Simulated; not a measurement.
# B4Te3Cl: one candidate of a structure search, part 4 of 4

Aim: relax a trial structure of B4Te3Cl and see where it ends.

DFT PBE, scalar-relativistic, plane waves, PAW. The steps go on from the part before.

**5. Full relaxation**

The end of the coarse run is made exact in the group found at a tolerance of 0.06 Å and reduced to its primitive cell.

Input file input.yaml:

```yaml
crystal:
  lattice:
    - [9.0029613994, 0.0, 0.0]
    - [-4.5014806997, 7.7967932812, 0.0]
    - [0.0, 0.0, 3.0723710858]
  atoms:
    - { symbol: B, position: [0.3333333333, 0.6666666667, 0.0] }
    - { symbol: B, position: [0.6666666667, 0.3333333333, 0.0] }
    - { symbol: B, position: [0.3333333333, 0.6666666667, 0.5] }
    - { symbol: B, position: [0.6666666667, 0.3333333333, 0.5] }
    - { symbol: Te, position: [0.5, 0.0, 0.0] }
    - { symbol: Te, position: [0.0, 0.5, 0.0] }
    - { symbol: Te, position: [0.5, 0.5, 0.0] }
    - { symbol: Cl, position: [0.0, 0.0, 0.0] }
basis:
  ecutwfc: 420
kpoints:
  mp_grid: { grid: [6, 6, 12] }
hamiltonian:
  xc: pbe
scf:
  occupations: { method: gaussian, width: 0.1 }
output:
  forces: true
  stress: true
  eigenvalues: true
  write_density: true
  write_potential: true
  elf: true
  volumetric_format: npy
relax:
  adjacent_minimum: "off"
  f_tol: 0.01
  max_steps: 80
  cell: { stress_tol: 0.05 }
```

Launch:

```sh
$ dft run input.yaml --threads 1 --pin off --max-ram 2048MiB --backend cpu --events-out ev --progress --plain --runs-dir out
```

The log of the run:

```text
Warning: RAYON_NUM_THREADS=1 ignored (pool sized by the plan → 1); use --threads N
Engine: dft, x86_64-unknown-linux-gnu
Pseudopotentials: kind: paw
Pseudopotential: B, paw, valence charge 3, recommended cutoff 420 eV (normal), B.paw
Pseudopotential: Te, paw, valence charge 16, recommended cutoff 420 eV (normal), Te.paw
Pseudopotential: Cl, paw, valence charge 7, recommended cutoff 420 eV (normal), Cl.paw
Functional definition: PBE
  parameter kappa = 0.804
  parameter beta = 0.06672455060314922
  exchange = pbe_x(kappa = kappa, mu = beta*pi^2/3)
  correlation = pbe_c(beta = beta)
Crystal: 8 atoms, lattice volume = 215.663 Å³
Basis set: ecut = 420 eV, 4187 PW (Γ), exchange–correlation on 128×128×48 points (8 copies of the dense FFT grid, shifted against one another)
Bands: 42, of which v1, the nominal top of the filled ones, is band 34 counted from 1 (33 counted from 0)
Symmetry: 24 space group operations
Space group: P6/mmm (ITA 191), of the structure as read, at distance tolerance 6.0e-5 Å
k-points: 49 of 432
Non-local potential: B, projectors of the file, l = 0: 2, l = 1: 2, l = 2: 1
Non-local potential: Te, projectors of the file, l = 0: 2, l = 1: 2, l = 2: 2, l = 3: 2
Non-local potential: Cl, projectors of the file, l = 0: 2, l = 1: 2, l = 2: 2
PAW form: soft (Blöchl's): semilocal exchange-correlation on the pseudo side does not see the compensation charge
PAW one-centre angular grid: B, 110 points (default); XC on 64 Gauss nodes
PAW one-centre angular grid: Te, 590 points (default); XC on 64 Gauss nodes
PAW one-centre angular grid: Cl, 110 points (default); XC on 64 Gauss nodes
Initial density: superposition of atomic densities (neutral atoms: chi_scale 0, normalization atom), corrected by the library's trained network
Initial wavefunctions: pseudopotential atomic-orbital guess
Functional: x = pbe(κ = 0.804, μ = 0.2195149727645171), c = pbe(β = 0.06672455060314922)
SCF iter   1: F=—  HF=-22637.977302 eV  |F-HF|=—  |Δ(HF+E_count)|=         —  Δρ=9.00e-3  dr2=6.80e-1  ethr=1.77e-3  ⟨swp⟩=8.0  Hψ=9039  notcnv=0  defer=4
preconditioner: auto → LDOS  [metal: Δε(μ)=0.042 eV  Ē_g=8.269 eV  σ=0.100 eV  W_gap=0.23  n_scr=44 (ndim 8)  ℏωp=15.4 eV  f_vac=0.190  D(μ)=2.87/eV (n_scr^D=12)  β→1.0]
SCF iter   2: F=—  HF=-22637.908562 eV  |F-HF|=—  |Δ(HF+E_count)|=   6.87e-2  Δρ=5.58e-3  dr2=1.79e-1  ethr=1.01e-3  ⟨swp⟩=2.7  Hψ=2926  notcnv=0  defer=116
SCF iter   3: F=—  HF=-22637.893882 eV  |F-HF|=—  |Δ(HF+E_count)|=   1.47e-2  Δρ=8.25e-3  dr2=5.13e-1  ethr=2.68e-4  ⟨swp⟩=2.0  Hψ=3105  notcnv=0  defer=116  recentre
SCF iter   4: F=—  HF=-22637.879344 eV  |F-HF|=—  |Δ(HF+E_count)|=   1.45e-2  Δρ=2.83e-3  dr2=7.21e-2  ethr=2.68e-4  ⟨swp⟩=1.6  Hψ=2532  notcnv=0  defer=108
SCF iter   5: F=—  HF=-22637.869230 eV  |F-HF|=—  |Δ(HF+E_count)|=   1.01e-2  Δρ=5.27e-4  dr2=3.60e-4  ethr=1.08e-4  ⟨swp⟩=1.5  Hψ=1992  notcnv=0  defer=108
SCF iter   6: F=—  HF=-22637.869335 eV  |F-HF|=—  |Δ(HF+E_count)|=   1.05e-4  Δρ=6.80e-4  dr2=4.22e-3  ethr=5.37e-7  ⟨swp⟩=2.0  Hψ=3189  notcnv=0  defer=108
SCF iter   7: F=—  HF=-22637.869163 eV  |F-HF|=—  |Δ(HF+E_count)|=   1.73e-4  Δρ=3.67e-4  dr2=9.74e-4  ethr=5.37e-7  ⟨swp⟩=2.0  Hψ=2845  notcnv=0  defer=108
SCF iter   8: F=—  HF=-22637.869103 eV  |F-HF|=—  |Δ(HF+E_count)|=   5.98e-5  Δρ=9.86e-5  dr2=8.11e-5  ethr=5.37e-7  ⟨swp⟩=1.0  Hψ=1965  notcnv=0  defer=108
SCF iter   9: F=—  HF=-22637.869140 eV  |F-HF|=—  |Δ(HF+E_count)|=   3.68e-5  Δρ=1.22e-5  dr2=1.48e-6  ethr=1.21e-7  ⟨swp⟩=1.0  Hψ=1949  notcnv=0  defer=108
SCF iter  10: F=—  HF=-22637.869139 eV  |F-HF|=—  |Δ(HF+E_count)|=   3.39e-8  Δρ=9.01e-6  dr2=4.58e-7  ethr=2.22e-9  ⟨swp⟩=2.0  Hψ=2074  notcnv=0  defer=108
SCF iter  11: F=—  HF=-22637.869139 eV  |F-HF|=—  |Δ(HF+E_count)|=   1.26e-8  Δρ=6.18e-6  dr2=2.66e-7  ethr=6.84e-10  ⟨swp⟩=1.0  Hψ=1949  notcnv=0  defer=108
SCF iter  12: F=-22637.869139 eV  HF=-22637.869139 eV  |F-HF|=3.75e-8  |Δ(HF+E_count)|=   1.49e-8  Δρ=2.36e-6  dr2=4.09e-8  ethr=1.49e-10  ⟨swp⟩=14.6  Hψ=13778  notcnv=0
SCF 1 converged in 12 iterations: F = -22637.869139 eV  dr2 = 4.09e-8
relax step   1: F+E_penalty+E_count = -22637.86913943 eV  Δ(F+E_penalty+E_count) = +0.000e0 eV  max|allowed force component| = 1.295e-16 eV/Å  Δτ_max = 0.0000 Å  P = +0.389 GPa  Ω = 215.663 Å³  (12 SCF iters, dr2 threshold 1.00e-7 eV, accepted)
Crystal: 8 atoms, lattice volume = 213.587 Å³
Basis set: ecut = 420 eV, 4133 PW (Γ), exchange–correlation on 128×128×48 points (8 copies of the dense FFT grid, shifted against one another)
Initial density: handed on by an earlier stage of this run
Initial wavefunctions: those handed on with the density
iter 1 solved again at ethr=2.10e-6 eV; its pass at ethr=3.10e-3 eV (dr2=1.41e-3 eV) is discarded
SCF iter   1: F=—  HF=-22637.880761 eV  |F-HF|=—  |Δ(HF+E_count)|=         —  Δρ=9.43e-4  dr2=1.39e-3  ethr=2.10e-6  ⟨swp⟩=2.1  Hψ=11417  notcnv=0
preconditioner: auto → LDOS  [metal: Δε(μ)=0.007 eV  Ē_g=8.197 eV  σ=0.100 eV  W_gap=0.04  n_scr=44 (ndim 8)  ℏωp=15.5 eV  f_vac=0.183  D(μ)=4.22/eV (n_scr^D=18)  β→1.0]
SCF iter   2: F=—  HF=-22637.880525 eV  |F-HF|=—  |Δ(HF+E_count)|=   2.35e-4  Δρ=2.70e-4  dr2=1.26e-4  ethr=2.07e-6  ⟨swp⟩=2.0  Hψ=2959  notcnv=0
SCF iter   3: F=—  HF=-22637.880538 eV  |F-HF|=—  |Δ(HF+E_count)|=   1.24e-5  Δρ=5.53e-5  dr2=1.11e-5  ethr=1.89e-7  ⟨swp⟩=2.0  Hψ=2958  notcnv=0
SCF iter   4: F=-22637.880537 eV  HF=-22637.880537 eV  |F-HF|=8.07e-9  |Δ(HF+E_count)|=   9.62e-7  Δρ=1.26e-5  dr2=3.92e-7  ethr=1.19e-9  ⟨swp⟩=10.9  Hψ=16097  notcnv=0
SCF 2 converged in 4 iterations: F = -22637.880537 eV  dr2 = 3.92e-7
  Residual-converged pass: ⟨swp⟩=1.0  Hψ=2275  notcnv=0  max |occ|·‖R‖ = 7.0e-9 eV (tolerance 1.0e-8 eV)  dr2=3.92e-7  dr2_onsite=4.53e-9  max |Δocc| = 1.5e-11
relax step   2: F+E_penalty+E_count = -22637.88053689 eV  Δ(F+E_penalty+E_count) = -1.140e-2 eV  max|allowed force component| = 5.551e-17 eV/Å  Δτ_max = 0.0000 Å  P = +0.246 GPa  Ω = 213.587 Å³  energy of the carried Pulay correction = +6.681e-4 eV  (4 SCF iters, dr2 threshold 8.00e-7 eV, accepted)
Crystal: 8 atoms, lattice volume = 214.829 Å³
Basis set: ecut = 420 eV, 4181 PW (Γ), exchange–correlation on 128×128×48 points (8 copies of the dense FFT grid, shifted against one another)
iter 1 solved again at ethr=1.41e-5 eV; its pass at ethr=3.10e-3 eV (dr2=9.43e-3 eV) is discarded
SCF iter   1: F=—  HF=-22637.882277 eV  |F-HF|=—  |Δ(HF+E_count)|=         —  Δρ=9.90e-4  dr2=9.22e-3  ethr=1.41e-5  ⟨swp⟩=1.1  Hψ=7866  notcnv=0
preconditioner: auto → LDOS  [metal: Δε(μ)=0.007 eV  Ē_g=8.178 eV  σ=0.100 eV  W_gap=0.04  n_scr=44 (ndim 8)  ℏωp=15.4 eV  f_vac=0.186  D(μ)=3.85/eV (n_scr^D=18)  β→1.0]
SCF iter   2: F=—  HF=-22637.881266 eV  |F-HF|=—  |Δ(HF+E_count)|=   1.01e-3  Δρ=4.73e-4  dr2=1.56e-3  ethr=1.38e-5  ⟨swp⟩=2.0  Hψ=2618  notcnv=0
SCF iter   3: F=—  HF=-22637.880953 eV  |F-HF|=—  |Δ(HF+E_count)|=   3.12e-4  Δρ=6.68e-5  dr2=3.57e-5  ethr=2.33e-6  ⟨swp⟩=2.0  Hψ=2638  notcnv=0
SCF iter   4: F=—  HF=-22637.880991 eV  |F-HF|=—  |Δ(HF+E_count)|=   3.81e-5  Δρ=1.29e-5  dr2=1.19e-6  ethr=5.33e-8  ⟨swp⟩=1.8  Hψ=2426  notcnv=0
SCF iter   5: F=-22637.880991 eV  HF=-22637.880991 eV  |F-HF|=3.60e-8  |Δ(HF+E_count)|=   2.27e-7  Δρ=3.68e-6  dr2=6.14e-8  ethr=7.52e-10  ⟨swp⟩=12.3  Hψ=14863  notcnv=0
SCF 3 converged in 5 iterations: F = -22637.880991 eV  dr2 = 6.14e-8
relax step   3: F+E_penalty+E_count = -22637.88099118 eV  Δ(F+E_penalty+E_count) = -4.543e-4 eV  max|allowed force component| = 7.401e-17 eV/Å  Δτ_max = 0.0000 Å  P = -0.002 GPa  Ω = 214.829 Å³  energy of the carried Pulay correction = +2.514e-4 eV  (5 SCF iters, dr2 threshold 5.04e-7 eV, accepted)
Basis set: ecut = 420 eV, 4181 PW (Γ), exchange–correlation on 120×120×48 points (8 copies of the dense FFT grid, shifted against one another)
Initial wavefunctions: pseudopotential atomic-orbital guess (no wavefunctions were taken with the density)
iter 1 solved again at ethr=1.44e-7 eV; its pass at ethr=3.10e-3 eV (dr2=9.66e-5 eV) is discarded
SCF iter   1: F=—  HF=-22637.880058 eV  |F-HF|=—  |Δ(HF+E_count)|=         —  Δρ=6.58e-5  dr2=2.55e-7  ethr=1.44e-7  ⟨swp⟩=3.7  Hψ=14312  notcnv=0
preconditioner: auto → LDOS  [metal: Δε(μ)=0.007 eV  Ē_g=8.174 eV  σ=0.100 eV  W_gap=0.04  n_scr=44 (ndim 8)  ℏωp=15.4 eV  f_vac=0.183  D(μ)=4.31/eV (n_scr^D=18)  β→1.0]
SCF iter   2: F=—  HF=-22637.880784 eV  |F-HF|=—  |Δ(HF+E_count)|=   7.26e-4  Δρ=2.05e-6  dr2=1.68e-8  ethr=3.81e-10  ⟨swp⟩=3.5  Hψ=4260  notcnv=0
SCF iter   3: F=—  HF=-22637.880784 eV  |F-HF|=—  |Δ(HF+E_count)|=   2.11e-8  Δρ=9.52e-7  dr2=1.62e-9  ethr=2.51e-11  ⟨swp⟩=2.1  Hψ=3025  notcnv=0
SCF iter   4: F=—  HF=-22637.880784 eV  |F-HF|=—  |Δ(HF+E_count)|=  1.64e-10  Δρ=2.37e-7  dr2=2.04e-10  ethr=2.41e-12  ⟨swp⟩=2.0  Hψ=2976  notcnv=0
SCF iter   5: F=-22637.880784 eV  HF=-22637.880784 eV  |F-HF|=6.04e-10  |Δ(HF+E_count)|=  1.13e-10  Δρ=1.14e-7  dr2=3.19e-11  ethr=1.00e-12  ⟨swp⟩=9.3  Hψ=10240  notcnv=0
SCF 4 converged in 5 iterations: F = -22637.880784 eV  dr2 = 3.19e-11
relax step   4: F+E_penalty+E_count = -22637.88078367 eV  Δ(F+E_penalty+E_count) = +2.075e-4 eV  max|allowed force component| = 5.551e-17 eV/Å  Δτ_max = 0.0000 Å  P = -0.002 GPa  Ω = 214.829 Å³  stress off target by 9.66e-3 GPa  SCF on the basis re-selected at this cell (its energy is not comparable with the rows above)  (5 SCF iters)
basis re-selected at this cell: Δ(F+E_penalty+E_count) = +2.075e-4 eV, ΔP = +0.000 GPa vs the last step (what re-selecting the basis moved, of the pressure what is left beyond the Pulay correction that the steps carried, after the strain that the cell walked since its last selection, with what the two solves' SCF thresholds leave and, on support functions, any second-order correction that the steps lacked; it is no measure of the basis error at this ecutwfc). The dense FFT grid was sized anew with the basis: this SCF ran on 60×60×24 points, the steps before it on 64×64×24, so part of this shift can come from that change (see relax.cell in the input reference). This SCF's stress stands 9.66e-3 GPa from its target on what of the cell is left free (relax.cell.stress_tol is 5.00e-2 GPa) and its largest allowed force component is 5.55e-17 eV/Å (relax.f_tol is 1.00e-2 eV/Å): within both
SCF converged after 5 iterations
Free energy (F): -22637.880784 eV
Harris-Foulkes:  -22637.880784 eV  (|F-HF|=6.04e-10)
Internal energy: -22637.859213 eV  (E = F + TS)
E sigma→0 (E₀):  -22637.869998 eV
Entropy (-TS):   -0.021570 eV (-2.696 meV/atom)
Fermi energy:    3.750875 eV
--- Per-component energies (eV) ---
  E_band       = -1057.254512
  E_kinetic    = 878.837301
  E_local      = -6261.449743  (includes V_loc(G=0)·N_el)
  E_nonlocal   = -850.463256
  E_hartree    = 3447.854264
  E_xc         = -599.970910
  E_vxc        = -574.920379  (∫ρ·V_xc dr)
  E_paw        = -14959.139021  (= ΣΔE_a)
  E_vpaw       = -1144.966812  (= ΣTr[D̂ρ^β])
  E_aug_tail   = -0.000512  (compensation charges beyond the density's cutoff)
  E_ewald      = -4293.527337
  E_smearing   = -0.021570  (= −TS)
  E_closure    = 0.000000  (closes the sum)
  Σ components = -22637.880784   (vs F -22637.880784, Δ=0.00e0)
--- Forces (eV/Å), atoms counted from 1 ---
  atom   1  B     -0.00000000    -0.00000000     0.00000000
  atom   2  B      0.00000000     0.00000000     0.00000000
  atom   3  B      0.00000000    -0.00000000     0.00000000
  atom   4  B      0.00000000     0.00000000     0.00000000
  atom   5  Te    -0.00000000     0.00000000     0.00000000
  atom   6  Te     0.00000000     0.00000000     0.00000000
  atom   7  Te     0.00000000     0.00000000     0.00000000
  atom   8  Cl    -0.00000000     0.00000000     0.00000000
  max |Σ_I F_I| component: 4.63e-18 eV/Å
--- Stress (GPa, compression-positive) ---
       -0.007995       0.000000       0.000000
        0.000000      -0.007995       0.000000
        0.000000       0.000000       0.009664
  P = ⅓ Tr σ = -0.0021 GPa (-0.021 kbar)
--- Band table (eV; the first three rows and the last of 49) ---
  k-point 0: bands = ["-33.5518", "-33.5510", "-33.5510", "-33.5077", "-33.5075", "-33.5075", "-33.3131", "-33.3131", "-33.3124", "-33.2627", "-33.2627", "-33.2626", "-33.2334", "-33.2332", "-33.2332", "-9.3789", "-9.2320", "-8.3147", "-8.3147", "-7.0046", "-4.1770", "-1.8236", "-1.8236", "-0.3685", "-0.2754", "1.5053", "1.5053", "1.9818", "1.9818", "2.3125", "2.8965", "2.8965", "4.2197", "4.6174", "7.0689", "7.0689", "7.2654", "7.2654", "7.4387", "8.5004", "9.2504", "9.2504"]
  k-point 1: bands = ["-33.5475", "-33.5467", "-33.5467", "-33.5094", "-33.5091", "-33.5091", "-33.3130", "-33.3130", "-33.3122", "-33.2643", "-33.2643", "-33.2642", "-33.2318", "-33.2315", "-33.2315", "-9.2939", "-9.1873", "-8.2186", "-8.2186", "-6.9282", "-4.1150", "-1.7229", "-1.7229", "-0.5729", "-0.4778", "1.5940", "1.5940", "2.0792", "2.0792", "2.4023", "2.9402", "2.9402", "4.2980", "4.3417", "6.0126", "6.0126", "6.4013", "7.2877", "7.2877", "8.6208", "9.3523", "9.3523"]
  k-point 2: bands = ["-33.5360", "-33.5351", "-33.5351", "-33.5138", "-33.5135", "-33.5135", "-33.3126", "-33.3126", "-33.3119", "-33.2685", "-33.2685", "-33.2685", "-33.2270", "-33.2267", "-33.2267", "-9.1147", "-8.9885", "-7.9349", "-7.9349", "-6.7013", "-3.9380", "-1.4245", "-1.4245", "-1.1283", "-1.0219", "1.8506", "1.8506", "2.3558", "2.3558", "2.6626", "3.0653", "3.0653", "3.6621", "4.1340", "4.1340", "4.5112", "4.7532", "7.2268", "7.2268", "8.9564", "9.6551", "9.6551"]
  k-point 48: bands = ["-33.5317", "-33.5317", "-33.5315", "-33.4917", "-33.4917", "-33.4912", "-33.3111", "-33.3107", "-33.3107", "-33.2860", "-33.2860", "-33.2860", "-33.2036", "-33.2036", "-33.2036", "-8.6076", "-6.7576", "-6.7576", "-6.0868", "-4.2592", "-4.2592", "-3.5179", "-3.5179", "-1.2406", "-0.5164", "-0.5164", "0.7965", "1.4615", "2.4514", "2.4514", "3.0445", "3.3422", "3.3422", "3.9078", "3.9931", "3.9931", "4.8582", "4.8582", "5.7235", "6.2863", "8.4488", "8.4488"]
--- Relaxed structure (3 steps of the walk, 3 accepted, 1 SCFs on fresh bases) ---
  F+E_penalty+E_count = -22637.88078367 eV   max|allowed force component| = 5.551e-17 eV/Å   (the final SCF, on the basis selected at the relaxed cell)
  cell:  # Å, volume = 214.8288 Å³
    - [8.953879384363642, 0.0, 0.0]
    - [-4.476939692181821, 7.754287009280685, 0.0]
    - [0.0, 0.0, 3.0941364522852624]
  atoms:
    - { symbol: B, position: [0.33333333333333337, 0.6666666666666669, 0.0] }
    - { symbol: B, position: [0.6666666666666667, 0.3333333333333333, 0.0] }
    - { symbol: B, position: [0.33333333333333337, 0.6666666666666669, 0.5] }
    - { symbol: B, position: [0.6666666666666667, 0.3333333333333333, 0.5] }
    - { symbol: Te, position: [0.5, -3.087695599540106e-36, 0.0] }
    - { symbol: Te, position: [0.0, 0.5, 0.0] }
    - { symbol: Te, position: [0.5, 0.5, 0.0] }
    - { symbol: Cl, position: [9.653680227254982e-35, -5.249082519218171e-35, 0.0] }
```

Run time: 61 s. Hardware: 1 thread of Intel Xeon 6975P-C (Granite Rapids), shared host; peak memory 0.73 GiB.

Step by step:

| step | E - E(step 1) (eV/cell) | largest force component (eV/Å) | pressure (GPa) | volume (Å³) |
| --- | --- | --- | --- | --- |
| 1 | 0.0000 | 0.0000 | 0.39 | 215.66 |
| 2 | -0.0114 | 0.0000 | 0.25 | 213.59 |
| 3 | -0.0119 | 0.0000 | 0.00 | 214.83 |
| 4 | -0.0116 | 0.0000 | 0.00 | 214.83 |

Step 1 is the start. Step 4 repeats the geometry before it on a plane-wave basis chosen anew for that cell, so its energy need not be comparable with the rows above.

|  | before | after | change |
| --- | --- | --- | --- |
| a (Å) | 9.003 | 8.954 | -0.5 % |
| b (Å) | 9.003 | 8.954 | -0.5 % |
| c (Å) | 3.072 | 3.094 | +0.7 % |
| volume (Å³/atom) | 26.96 | 26.85 | -0.4 % |
| shortest distance (Å) | 1.536 | 1.547 | +0.7 % |
| space group (0.01 Å) | P6/mmm | P6/mmm | same |

Forces and stress were held to the start's 24 operations: a distortion of lower symmetry was not tested.

Density in a lattice plane of the grid's cell (edges 8.95 and 8.95 Å, at 0.000 of the third edge), which holds B and Te and Cl.

Values in e/Å³, 12 rows by 12 columns:
```
 1.28  0.19  0.02  0.03  0.25  1.68  1.92  0.27  0.03  0.02  0.18  1.26
 0.09  0.02  0.01  0.04  0.18  0.35  0.19  0.04  0.01  0.02  0.08  0.18
 0.02  0.03  0.04  0.11  0.42  0.41  0.11  0.04  0.03  0.02  0.02  0.02
 0.15  0.25  0.18  0.42  0.25  0.41  0.18  0.25  0.14  0.03  0.01  0.03
 1.90  1.68  0.35  0.41  0.41  0.35  1.87  1.75  0.25  0.04  0.04  0.27
16.89  1.92  0.19  0.11  0.18  1.87 16.28  1.87  0.18  0.11  0.19  1.92
 1.90  0.27  0.04  0.04  0.25  1.75  1.87  0.35  0.41  0.41  0.35  1.68
 0.15  0.03  0.01  0.03  0.14  0.25  0.18  0.41  0.25  0.42  0.18  0.25
 0.02  0.02  0.02  0.02  0.03  0.04  0.11  0.41  0.42  0.11  0.04  0.03
 0.09  0.18  0.08  0.02  0.01  0.04  0.19  0.35  0.18  0.04  0.01  0.02
 1.28  1.26  0.18  0.02  0.03  0.27  1.92  1.68  0.25  0.03  0.02  0.19
-0.25  1.28  0.09  0.02  0.15  1.90 16.89  1.90  0.15  0.02  0.09  1.28
```
Columns run along the first of these edges and rows up along the second, over one cell in 12 and 12 even steps from the bottom left corner. Atoms in the plane (fractional): B at (0.33, 0.67), B at (0.67, 0.33), Te at (0.50, 1.00), Te at (1.00, 0.50), Te at (0.50, 0.50), Cl at (0.00, 1.00).

ELF in the same plane.

Ten even steps from '0' (0.00) to '9' (0.90):
```
899720189630147970038998
997200377544567510048999
851000135544542000037899
100000124554210000013554
012211245554211231000000
688533430044336885100002
987645500254567898300158
655556524654556786100488
103444555543103673112664
204542224540104542224540
146621137630134555544430
688400168765545642565555
985100389876545200554678
620000158863344003433588
000000013211245554211221
145531000001245542100000
899873000024544553100015
999984001576544577300279
889983007974103698102799
279960049740204794006997
```
Columns run along the first of these edges and rows up along the second, over one cell in 24 and 20 even steps from the bottom left corner. Atoms in the plane (fractional): B at (0.33, 0.67), B at (0.67, 0.33), Te at (0.50, 1.00), Te at (1.00, 0.50), Te at (0.50, 0.50), Cl at (0.00, 1.00).

Both are smooth fields of the valence electrons: close to the nuclei they are not physical.

Maxima of ELF outside the ion cores: 0.95 on the B–B line, 0.6 Å from B; 0.91 beside Cl, off the lines to its neighbours, 0.8 Å from Cl; 0.86 beside Te, off the lines to its neighbours, 1.3 Å from Te.

**6. Variant: mixing.algorithm msr1, mixing.beta 0.5**

input.yaml, as its differences from that of step 5:

```diff
@@ -2,5 +2,5 @@
   lattice:
-    - [9.0029613994, 0.0, 0.0]
-    - [-4.5014806997, 7.7967932812, 0.0]
-    - [0.0, 0.0, 3.0723710858]
+    - [8.9538793844, 0.0, 0.0]
+    - [-4.4769396922, 7.7542870093, 0.0]
+    - [0.0, 0.0, 3.0941364523]
   atoms:
@@ -22,14 +22,6 @@
   occupations: { method: gaussian, width: 0.1 }
+  mixing: { algorithm: msr1, beta: 0.5 }
 output:
   forces: true
+  eigenvalues: true
   stress: true
-  eigenvalues: true
-  write_density: true
-  write_potential: true
-  elf: true
-  volumetric_format: npy
-relax:
-  adjacent_minimum: "off"
-  f_tol: 0.01
-  max_steps: 80
-  cell: { stress_tol: 0.05 }
```

Launch:

```sh
$ dft run input.yaml --threads 1 --pin off --max-ram 2048MiB --backend cpu --events-out ev --progress --plain --runs-dir out
```

The log of the run, cut to the lines that bear on the results:

```text
Warning: RAYON_NUM_THREADS=1 ignored (pool sized by the plan → 1); use --threads N
[...]
[... 5 set-up lines as earlier in the session ...]
[...]
Crystal: 8 atoms, lattice volume = 214.829 Å³
[...]
  atom   5  Te     0.00000000     0.00000000     0.00000000
  atom   6  Te     0.00000000     0.00000000     0.00000000
  atom   7  Te     0.00000000    -0.00000000     0.00000000
  atom   8  Cl     0.00000000     0.00000000     0.00000000
[...]
--- Stress (GPa, compression-positive) ---
       -0.007954       0.000000       0.000000
       -0.000000      -0.007954       0.000000
        0.000000       0.000000       0.009239
  P = ⅓ Tr σ = -0.0022 GPa (-0.022 kbar)
--- Band table (eV; the first three rows and the last of 49) ---
[...]
```

Run time: 15 s. Hardware: 1 thread of Intel Xeon 6975P-C (Granite Rapids), shared host; peak memory 0.68 GiB.

```
    run     ending  energy change  pressure (GPa)  gap (eV)  force (eV/Å)  cycles  time
 step 5  converged              0             0.0      0.00          0.00       -  61 s
variant  converged   0.0 meV/atom             0.0      0.00          0.00      11  15 s
```

The changed mixing doesn't alter the result here (within 0.5 meV/atom).

**7. Results**

This closing draws on all 4 parts. Changes of volume or cell count from the first structure of part 1.

```
                                                              quantity                                                                       value
                                symmetry at the end (tolerance 0.05 Å)                                                space group P6/mmm (No. 191)
                                                     conventional cell  a = 8.954 Å, b = 8.954 Å, c = 3.094 Å, α = 90.00°, β = 90.00°, γ = 120.00°
                                                                volume                                                               26.85 Å³/atom
energy over the elements (uncorrected; H, N, O, F and Cl as molecules)                                                               +0.64 eV/atom
                                                       gap on the mesh                                                                none (metal)
```

In words: The space group P6/mmm (No. 191) is kept, and the volume per atom grows by 32.4 % from the first guess. With a positive formation energy it can't be a ground state. No finished test with a distortion of lower symmetry is shown, so the end may be a saddle point. The runs treat Te without spin-orbit coupling. The final runs have no spin polarisation, so no magnetic state was tried and one may lie lower.
